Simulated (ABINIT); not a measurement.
MoSe:

```
CELL_PARAMETERS angstrom
3.47067 0.00000 0.00000
-1.73533 3.00569 0.00000
0.00000 0.00000 4.37280
ATOMIC_POSITIONS crystal
Mo 0.66667 0.33333 0.02544
Se 0.33333 0.66667 0.11843
```

The cell was built by a generator and needn't be a form met in nature.

Base run:

| Item | Value |
| --- | --- |
| Program | ABINIT 10.8.3 (patched build) |
| Functional | LDA |
| Potentials or basis | PseudoDojo NC SR LDA v0.4.1 standard |
| Cutoff | 1170 eV |
| k mesh | 7 × 7 × 4 |
| Occupations | fermi-dirac, width 0.05 eV |
| Spin | no spin polarisation |

Its results: band gap on the k mesh none (metal or under the smearing width); pressure 62.3 GPa; largest force 5.741 eV/Å.

The run is repeated on the same cell with these changes: functional from LDA to AM05; potentials or basis from PseudoDojo NC SR LDA v0.4.1 standard to JTH PAW PBE v2.0; cutoff from 1170 eV to 354 eV; valence electrons from 30 to 20. What comes out?

Band gap on the k mesh none (metal or under the smearing width); pressure 66.6 GPa; largest force 6.084 eV/Å.

Caveats: the pressure on the cell as given is tens of GPa; forces of over 1 eV/Å show positions far from the minimum, so gaps and moduli don't describe the material at rest (some runs); the PAW data sets were made with another functional, which shifts forces and pressure a little (some runs); this functional lacks dispersion, which binds the layers, so the pressure and a relaxed spacing across them are unreliable (some runs); the atomic spheres overlap (some runs).

Wall time of the runs with 2 atoms in the input: AM05 single point, 16 s; LDA single point, 83 s. They ran on one thread of AMD EPYC 7R43 (Zen 3). Launch command: `abinit run.abi > log 2>&1`. The times give a sense of scale, and aren't a controlled comparison. The hosts were shared with other jobs, which can slow a run.
